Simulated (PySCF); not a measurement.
# C4H11BO2: a tour of settings, part 2 of 3

PySCF 2.14.0. Atoms count from 0. The steps go on from the part before.

## 4. J couplings: mPW1PW91/pcSseg-0

Job settings and geometry (Å):

```
{"job": {"kind": "j", "xc": "mPW1PW91", "basis": "pcSseg-0"}, "charge": 0, "multiplicity": 1}
O      2.072943     1.398589     0.564227
B      2.199023     0.584659    -0.533550
O      0.401013    -0.218354    -0.667270
C     -0.591497     0.807351    -0.678391
C     -1.811328     0.264568     0.086978
C     -1.425538    -1.186427     0.389251
C      0.097401    -1.099346     0.399857
H      2.300374     0.982680     1.394917
H      2.146337     1.149661    -1.564204
H      2.800007    -0.434131    -0.454060
H     -0.807135     1.022795    -1.726755
H     -0.182465     1.706028    -0.206065
H     -1.957482     0.821012     1.012388
H     -2.723163     0.332938    -0.501889
H     -1.751833    -1.845789    -0.415163
H     -1.830751    -1.548244     1.331233
H      0.452436    -0.686920     1.354469
H      0.602899    -2.044753     0.202369
```

Level: mPW1PW91/pcSseg-0 indirect spin-spin coupling, non-relativistic, gas phase.

Output:

```text
coarse grid: 14424 points
cycle   1  E = -333.4861772963  dE =  7.367e-01  |g| = 6.596e-01  |ddm| = 3.823e+00
cycle   2  E = -333.4200226961  dE =  6.615e-02  |g| = 9.178e-01  |ddm| = 1.645e+00
cycle   3  E = -333.5710115668  dE = -1.510e-01  |g| = 5.634e-02  |ddm| = 9.966e-01
cycle   4  E = -333.5716595505  dE = -6.480e-04  |g| = 2.434e-02  |ddm| = 8.323e-02
cycle   5  E = -333.5717968641  dE = -1.373e-04  |g| = 7.219e-03  |ddm| = 2.888e-02
cycle   6  E = -333.5718061338  dE = -9.270e-06  |g| = 2.205e-03  |ddm| = 7.910e-03
final grid: 137552 points
cycle   7  E = -333.5098662197  dE = -3.364e-05  |g| = 4.076e-03  |ddm| = 2.645e-02
cycle   8  E = -333.5098657284  dE =  4.913e-07  |g| = 4.491e-03  |ddm| = 1.044e-02
cycle   9  E = -333.5098702462  dE = -4.518e-06  |g| = 5.277e-04  |ddm| = 5.460e-03
cycle  10  E = -333.5098702936  dE = -4.744e-08  |g| = 1.792e-04  |ddm| = 5.809e-04
cycle  11  E = -333.5098702995  dE = -5.863e-09  |g| = 4.190e-05  |ddm| = 1.969e-04
cycle  12  E = -333.5098702999  dE = -4.100e-10  |g| = 1.440e-05  |ddm| = 5.612e-05
converged SCF energy = -333.5098702999

Indirect spin-spin couplings (Hz)
  i      j    bonds     total        FC       PSO       DSO        SD
  0 O    1 B    1    -14.296   -19.711     5.490    -0.111     0.036
  0 O    3 C    3     -3.036    -3.010    -0.008    -0.018         -
  0 O    6 C    3     -0.632    -0.599    -0.026    -0.007         -
  0 O    7 H    1    -68.078   -55.747   -11.721    -0.610         -
  0 O    8 H    2    -15.773   -16.576     0.727     0.076         -
  0 O    9 H    2      2.189     1.163     0.894     0.132         -
  0 O   11 H    4      0.741     0.839     0.165    -0.264         -
  0 O   12 H    5     -0.179    -0.168    -0.001    -0.011         -
  0 O   16 H    4     -0.185    -0.061     0.045    -0.169         -
  1 B    2 O    1     10.506    11.457    -0.301    -0.135    -0.515
  1 B    3 C    2      0.260     0.253    -0.021     0.033    -0.005
  1 B    4 C    3     -0.012     0.023     0.022    -0.064     0.007
  1 B    5 C    3     -0.020     0.015     0.026    -0.072     0.011
  1 B    6 C    2     -0.090    -0.079    -0.039     0.027     0.000
  1 B    7 H    2     -6.237    -4.187    -1.052    -0.964    -0.034
  1 B    8 H    1    166.153   165.803    -0.909     1.107     0.152
  1 B    9 H    1    150.010   149.767    -0.954     1.094     0.103
  1 B   10 H    3      0.037     0.075     0.043    -0.068    -0.013
  1 B   11 H    3      0.719     0.574    -0.165     0.316    -0.006
  1 B   12 H    4     -0.175    -0.047     0.092    -0.226     0.005
  1 B   13 H    4     -0.185     0.003     0.156    -0.353     0.009
  1 B   14 H    4     -0.239    -0.082     0.124    -0.291     0.010
  1 B   15 H    4     -0.273    -0.096     0.144    -0.324     0.005
  1 B   16 H    3      0.535     0.458    -0.124     0.207    -0.006
  1 B   17 H    3      0.066     0.045    -0.006     0.040    -0.012
  2 O    3 C    1     21.615    22.799    -1.016    -0.168         -
  2 O    4 C    2     -1.244    -1.489     0.261    -0.016         -
  2 O    5 C    2     -2.914    -3.452     0.561    -0.023         -
  2 O    6 C    1     22.855    23.563    -0.539    -0.169         -
  2 O    7 H    3      1.360     1.276     0.026     0.058         -
  2 O    8 H    2     -9.067    -8.973     0.066    -0.160         -
  2 O    9 H    2     -7.771    -7.662     0.042    -0.151         -
  2 O   10 H    2    -11.627   -11.145    -0.456    -0.026         -
  2 O   11 H    2     -3.221    -2.806    -0.401    -0.015         -
  2 O   12 H    3      0.065     0.001    -0.087     0.151         -
  2 O   13 H    3     -2.073    -2.186    -0.063     0.176         -
  2 O   14 H    3      0.192     0.130     0.065    -0.003         -
  2 O   15 H    3     -4.823    -5.051    -0.015     0.243         -
  2 O   16 H    2     -3.257    -2.941    -0.323     0.008         -
  2 O   17 H    2    -11.753   -11.161    -0.578    -0.014         -
  3 C    4 C    1     70.418    70.394    -0.235     0.260         -
  3 C    5 C    2     -3.370    -3.246    -0.164     0.039         -
  3 C    6 C    2      2.060     2.385    -0.341     0.016         -
  3 C    7 H    4     -0.170    -0.000     0.059    -0.229         -
  3 C    8 H    3      0.705     0.562    -0.004     0.147         -
  3 C    9 H    3      0.900     1.089     0.096    -0.284         -
  3 C   10 H    1    163.298   161.724     0.448     1.126         -
  3 C   11 H    1    160.918   159.419     0.317     1.182         -
  3 C   12 H    2     -6.629    -6.533    -0.097     0.001         -
  3 C   13 H    2     -4.800    -4.754    -0.010    -0.035         -
  3 C   14 H    3      0.263     0.351     0.025    -0.113         -
  3 C   15 H    3      5.774     5.981     0.196    -0.402         -
  3 C   16 H    3     -0.090    -0.001    -0.036    -0.053         -
  3 C   17 H    3      9.109     9.492     0.170    -0.554         -
  4 C    5 C    1     65.151    64.943    -0.031     0.238         -
  4 C    6 C    2     -2.013    -1.900    -0.163     0.050         -
  4 C    8 H    4     -0.224    -0.118     0.103    -0.209         -
  4 C    9 H    4      0.530     0.671     0.116    -0.257         -
  4 C   10 H    2     -5.328    -5.273     0.033    -0.088         -
  4 C   11 H    2     -4.858    -4.808    -0.019    -0.032         -
  4 C   12 H    1    139.328   136.947     1.388     0.993         -
  4 C   13 H    1    145.827   143.498     1.365     0.964         -
  4 C   14 H    2     -7.201    -7.221     0.093    -0.073         -
  4 C   15 H    2     -5.996    -6.021     0.152    -0.127         -
  4 C   16 H    3      1.665     1.665    -0.011     0.011         -
  4 C   17 H    3      7.219     7.470     0.206    -0.457         -
  5 C    6 C    1     70.990    71.368    -0.638     0.260         -
  5 C    8 H    4      0.576     0.719     0.117    -0.260         -
  5 C    9 H    4     -0.233    -0.132     0.100    -0.201         -
  5 C   10 H    3      1.336     1.502     0.099    -0.265         -
  5 C   11 H    3      1.153     1.325     0.156    -0.328         -
  5 C   12 H    2     -7.240    -7.261     0.094    -0.072         -
  5 C   13 H    2     -7.169    -7.217     0.156    -0.109         -
  5 C   14 H    1    140.947   138.595     1.343     1.010         -
  5 C   15 H    1    144.891   142.557     1.364     0.970         -
  5 C   16 H    2     -4.623    -4.526    -0.071    -0.025         -
  5 C   17 H    2     -4.950    -4.876     0.046    -0.120         -
  6 C    8 H    3      1.516     1.718     0.086    -0.288         -
  6 C    9 H    3      1.071     0.937    -0.023     0.157         -
  6 C   10 H    3      5.365     5.734     0.132    -0.501         -
  6 C   11 H    3     -0.246    -0.056     0.015    -0.205         -
  6 C   12 H    3      0.165     0.274    -0.036    -0.073         -
  6 C   13 H    3      5.560     5.786     0.188    -0.414         -
  6 C   14 H    2     -8.496    -8.383    -0.106    -0.007         -
  6 C   15 H    2     -3.017    -3.018     0.050    -0.049         -
  6 C   16 H    1    148.013   146.301     0.493     1.219         -
  6 C   17 H    1    167.049   165.491     0.429     1.130         -
  7 H    8 H    3      7.322    10.114     0.835    -3.627         -
  7 H    9 H    3      3.665     4.151    -0.379    -0.107         -
  7 H   10 H    5     -1.137     0.000     0.609    -1.746         -
  7 H   11 H    5     -0.703    -0.014     0.075    -0.763         -
  7 H   13 H    6     -0.671     0.005     0.458    -1.134         -
  7 H   14 H    6     -0.595    -0.017     0.427    -1.005         -
  7 H   15 H    6     -0.171    -0.034     0.140    -0.277         -
  7 H   16 H    5      1.558    -0.023    -1.054     2.634         -
  8 H    9 H    2     -1.022    -0.174     0.447    -1.295         -
  8 H   10 H    4      0.400    -0.047    -0.338     0.785         -
  8 H   11 H    4      0.514     0.025    -0.441     0.930         -
  8 H   12 H    5     -0.480     0.004     0.355    -0.838         -
  8 H   13 H    5     -0.461    -0.007     0.364    -0.818         -
  8 H   14 H    5     -0.497    -0.011     0.326    -0.812         -
  8 H   15 H    5     -0.430     0.245     0.493    -1.168         -
  8 H   16 H    4     -0.793    -0.068     0.345    -1.071         -
  8 H   17 H    4     -0.622    -0.025     0.311    -0.909         -
  9 H   10 H    4     -0.811    -0.126     0.383    -1.069         -
  9 H   11 H    4     -0.583     0.114     0.318    -1.015         -
  9 H   12 H    5     -0.536     0.021     0.375    -0.932         -
  9 H   13 H    5     -0.580     0.077     0.479    -1.137         -
  9 H   14 H    5     -0.364     0.018     0.291    -0.673         -
  9 H   15 H    5     -0.469    -0.009     0.376    -0.837         -
  9 H   16 H    4      0.251     0.005    -0.285     0.531         -
  9 H   17 H    4      0.661     0.001    -0.493     1.153         -
 10 H   11 H    2    -12.628   -11.833     0.812    -1.607         -
 10 H   12 H    3      3.665     4.935     0.777    -2.047         -
 10 H   13 H    3      6.911     6.698    -0.294     0.507         -
 10 H   14 H    4     -0.452    -0.180     0.073    -0.345         -
 10 H   15 H    4     -1.633    -0.515     0.833    -1.952         -
 10 H   16 H    4     -1.798    -0.461     0.819    -2.156         -
 10 H   17 H    4     -1.653    -0.448     0.661    -1.867         -
 11 H   12 H    3      8.478     8.068    -0.468     0.877         -
 11 H   13 H    3      1.685     2.697     0.627    -1.639         -
 11 H   14 H    4     -1.493    -0.358     0.824    -1.959         -
 11 H   15 H    4     -1.099    -0.289     0.610    -1.421         -
 11 H   17 H    4     -1.952    -0.641     0.775    -2.086         -
 12 H   13 H    2    -13.509   -12.493     0.992    -2.008         -
 12 H   14 H    3      5.943     7.440     0.974    -2.472         -
 12 H   15 H    3      5.946     5.864    -0.204     0.285         -
 12 H   16 H    4      0.157    -0.162    -0.358     0.677         -
 12 H   17 H    4     -1.501    -0.409     0.769    -1.861         -
 13 H   14 H    3      6.572     6.475    -0.220     0.318         -
 13 H   15 H    3     -0.235     0.593     0.496    -1.324         -
 13 H   16 H    4     -1.380    -0.322     0.787    -1.844         -
 13 H   17 H    4     -0.672     0.355     0.777    -1.804         -
 14 H   15 H    2    -13.334   -12.282     1.006    -2.057         -
 14 H   16 H    3      6.340     7.885     0.960    -2.505         -
 14 H   17 H    3      4.927     4.899    -0.141     0.168         -
 15 H   16 H    3      3.218     3.124    -0.160     0.254         -
 15 H   17 H    3     -0.165     0.456     0.389    -1.010         -
 16 H   17 H    2    -11.337   -10.503     0.810    -1.643         -
```

Run time: 10 s. Hardware: 1 thread of Intel Xeon Platinum 8488C, shared host; peak memory 0.59 GiB.

The basis is not made for couplings: without tight functions at the nuclei these values are rough.

Couplings of 1 Hz or more, nine at most for each number of bonds, with means over like pairs (isotopes 11B, 13C, 1H, 17O):

```csv
pair,bonds,J (Hz),Fermi contact (Hz),dihedral (°)
C3–H10,1,159.8,158.2,–
B1–H8,1,158.1,157.8,–
C4–H12,1,142.7,140.4,–
C3–C4,1,70.7,70.9,–
O0–H7,1,-68.1,-55.7,–
C4–C5,1,65.2,64.9,–
O2–C3,1,22.2,23.2,–
O0–B1,1,-14.3,-19.7,–
B1–O2,1,10.5,11.5,–
H12–H13,2,-13.4,-12.4,–
H10–H11,2,-12.0,-11.2,–
O2–H8,2,-8.4,-8.3,–
O2–H10,2,-7.5,-7.0,–
C4–H14,2,-6.9,-6.9,–
O0–H8,2,-6.8,-7.7,–
B1–H7,2,-6.2,-4.2,–
C3–H12,2,-5.7,-5.7,–
C4–H10,2,-4.9,-4.9,–
H12–H15,3,6.3,6.2,29
H10–H13,3,5.9,5.7,–
H7–H8,3,5.5,7.1,–
C3–H16,3,3.5,3.8,–
C3–H14,3,2.9,3.1,–
H10–H12,3,2.9,4.0,–
H12–H14,3,2.9,4.0,–
C4–H16,3,2.8,3.0,–
O0–C3,3,-1.8,-1.8,–
H10–H16,4,-1.9,-0.6,–
H10–H15,4,-1.5,-0.4,–
```

Where two rows join the same classes of atoms, they are the two kinds of pair (J and J′ of an AA′XX′ pattern), each a mean over its own pairs alone.

The spin-dipole term was solved for some atoms only; pairs without it lack that part.

The response was solved for the nuclei of B, C, H alone, so couplings that need other nuclei can be missing.

Quadrupole couplings from the field gradients of the same density:

```csv
atom,isotope,eQq/h (MHz),η
O2,17O,12.3,0.82
O0,17O,-9.754,0.22
B1,11B,3.718,0.67
```

Shifts (PBE0/pcSseg-1, unscaled) and these couplings together give the proton spectrum at 500 MHz below. Couplings to quadrupolar nuclei are left out.

1H NMR δ 4.05 (br, 2H), 3.92 (m, 4H), 3.15 (br s, 1H), 1.91 (m, 4H).

[end of part 2 of 3]
